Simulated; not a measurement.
# BLYP/cc-pVDZ run of CH5GaO2 (SMILES [CH3][Ga]([OH])[OH])

Aim: the energy change on altering one bond length of CH5GaO2 at BLYP/cc-pVDZ, from 2 runs. 

The results are computed with an electronic-structure code.

80 further runs of the same task are left out: 3 that didn't finish, 77 set aside as unsound or not needed. Runs told in other sessions of the task aren't counted.

**1. The molecule**

CH5GaO2 has 9 atoms, charge 0, and is taken as a singlet. As SMILES, `[CH3][Ga]([OH])[OH]`. The coordinates come from a PBE0-D4/def2-TZVP relaxation. This is one conformer, not always the lowest.

Bond lengths: C1–Ga2 1.941 Å, Ga2–O3 1.791 Å, Ga2–O4 1.791 Å, C1–H5 1.090 Å, C1–H6 1.091 Å, C1–H7 1.091 Å, O3–H8 0.959 Å, O4–H9 0.959 Å. Some angles: C1–Ga2–O3 121.3°, C1–Ga2–O4 121.2°, O3–Ga2–O4 117.5°, Ga2–C1–H5 110.5°, Ga2–C1–H6 109.9°, Ga2–C1–H7 110.2°, Ga2–O3–H8 115.4°, Ga2–O4–H9 115.3°, H5–C1–H6 108.9°, H5–C1–H7 109.4°.

**2. The energy at BLYP/cc-pVDZ**

Contents of run.yaml:

```yaml
crystal:
  periodic: [false, false, false]
  atoms:
    - symbol: C
      position_ang: [0.139500, 0.740600, -1.385600]
    - symbol: Ga
      position_ang: [-0.022300, -0.180400, 0.314900]
    - symbol: O
      position_ang: [0.237900, -1.947500, 0.443200]
    - symbol: O
      position_ang: [-0.435700, 0.706800, 1.814800]
    - symbol: H
      position_ang: [0.259800, 0.024500, -2.197900]
    - symbol: H
      position_ang: [1.005300, 1.404900, -1.368100]
    - symbol: H
      position_ang: [-0.746600, 1.349900, -1.568800]
    - symbol: H
      position_ang: [0.141200, -2.314500, 1.323600]
    - symbol: H
      position_ang: [-0.490700, 0.169600, 2.607000]
basis:
  gaussian:
    orbitals: cc-pVDZ
hamiltonian:
  xc: {name: BLYP}
accuracy: high
output:
  orbitals: {seedname: orbitals}
```

Started as:

```
$ dft run run.yaml --threads 1 --pin off --max-ram 3480MiB --events-out events.jsonl --progress --plain --runs-dir runs
```

The program printed:

```text
Warning: RAYON_NUM_THREADS=1 ignored (pool sized by the plan → 1); use --threads N
Functional definition: BLYP
  name "BLYP"
  parameter beta = 0.0042
  parameter a = 0.04918
  parameter b = 0.132
  parameter c = 0.2533
  parameter d = 0.349
  exchange = b88_x(beta = beta)
  correlation = lyp_c(a = a, b = b, c = c, d = d)
2140 factors; integrals over basis functions are off by at most 4.7e-9 eV
mean field evaluation 1: about -57571.9109 eV, gradient 1.0e2 eV
mean field evaluation 2: about -57505.6283 eV, gradient 1.9e2 eV
mean field evaluation 4: about -57591.1229 eV, gradient 1.7e1 eV
mean field evaluation 8: about -57591.8196 eV, gradient 8.6e-1 eV
mean field evaluation 16: about -57591.8210 eV, gradient 4.6e-5 eV
mean field -57591.82101749 eV, -2116.4603852543 hartree, gradient 8.1e-8 eV, S^2 0.000000; 0 other end points of the search recorded, 0 dependent functions left out
reference -57591.82107386 eV, -2116.4603873261 hartree; 29, 29 occupied and 65, 65 virtual orbitals, 2140 factors
Total energy: -57591.82107386 eV, -2116.4603873261 hartree
```

Wall time 9.3 s (1 thread of Arm Neoverse V2, shared host); peak memory 0.25 GiB.

**3. The distorted shape at the same level**

Contents of molecule.yaml:

```yaml
crystal:
  periodic: [false, false, false]
  atoms:
    - symbol: C
      position_ang: [0.121452, 0.848032, -1.263735]
    - symbol: Ga
      position_ang: [-0.040348, -0.072968, 0.436765]
    - symbol: O
      position_ang: [0.219852, -1.840068, 0.565065]
    - symbol: O
      position_ang: [-0.453748, 0.814232, 1.936665]
    - symbol: H
      position_ang: [0.259800, 0.024500, -2.197900]
    - symbol: H
      position_ang: [0.987252, 1.512332, -1.246235]
    - symbol: H
      position_ang: [-0.764648, 1.457332, -1.446935]
    - symbol: H
      position_ang: [0.123152, -2.207068, 1.445465]
    - symbol: H
      position_ang: [-0.508748, 0.277032, 2.728865]
basis:
  gaussian:
    orbitals: cc-pVDZ
output:
  orbitals: {seedname: orbitals}
hamiltonian:
  xc: {name: BLYP}
accuracy: high
```

Started as:

```
$ dft run molecule.yaml --threads 1 --pin off --max-ram 3480MiB --events-out events.jsonl --progress --plain --runs-dir runs
```

The program printed, cut to the lines that bear on the results:

```text
Warning: RAYON_NUM_THREADS=1 ignored (pool sized by the plan → 1); use --threads N
[... 9 set-up lines as earlier in the session ...]
2148 factors; integrals over basis functions are off by at most 4.6e-9 eV
mean field evaluation 1: about -57572.0810 eV, gradient 9.9e1 eV
mean field evaluation 2: about -57505.0284 eV, gradient 1.9e2 eV
mean field evaluation 4: about -57590.7358 eV, gradient 1.8e1 eV
mean field evaluation 8: about -57591.5651 eV, gradient 5.3e-1 eV
mean field evaluation 16: about -57591.5657 eV, gradient 8.0e-6 eV
mean field -57591.56567126 eV, -2116.4510014537 hartree, gradient 2.0e-8 eV, S^2 0.000000; 0 other end points of the search recorded, 0 dependent functions left out
reference -57591.56572812 eV, -2116.4510035431 hartree; 29, 29 occupied and 65, 65 virtual orbitals, 2148 factors
Total energy: -57591.56572812 eV, -2116.4510035431 hartree
```

It took 9.3 s on 1 thread of Arm Neoverse V2, shared host; peak memory 0.25 GiB.

**4. What came out**

Level: BLYP/cc-pVDZ.

| quantity | value |
| --- | --- |
| first shape: total energy | -2116.46039 Eh |
| first shape: HOMO energy | -6.27 eV |
| first shape: LUMO energy | -0.76 eV |
| first shape: HOMO–LUMO gap | 5.52 eV |
| distorted shape: total energy | -2116.45100 Eh |
| distorted shape: HOMO energy | -6.29 eV |
| distorted shape: LUMO energy | -0.80 eV |
| distorted shape: HOMO–LUMO gap | 5.48 eV |
| energy change with the C1–H5 bond stretched from 1.090 to 1.253 Å | 0.255 eV |

**Reading.** With the C1–H5 bond stretched from 1.090 to 1.253 Å the energy rises by 0.26 eV (24.6 kJ/mol). The first shape isn't relaxed at this level, so the change isn't measured from a minimum.
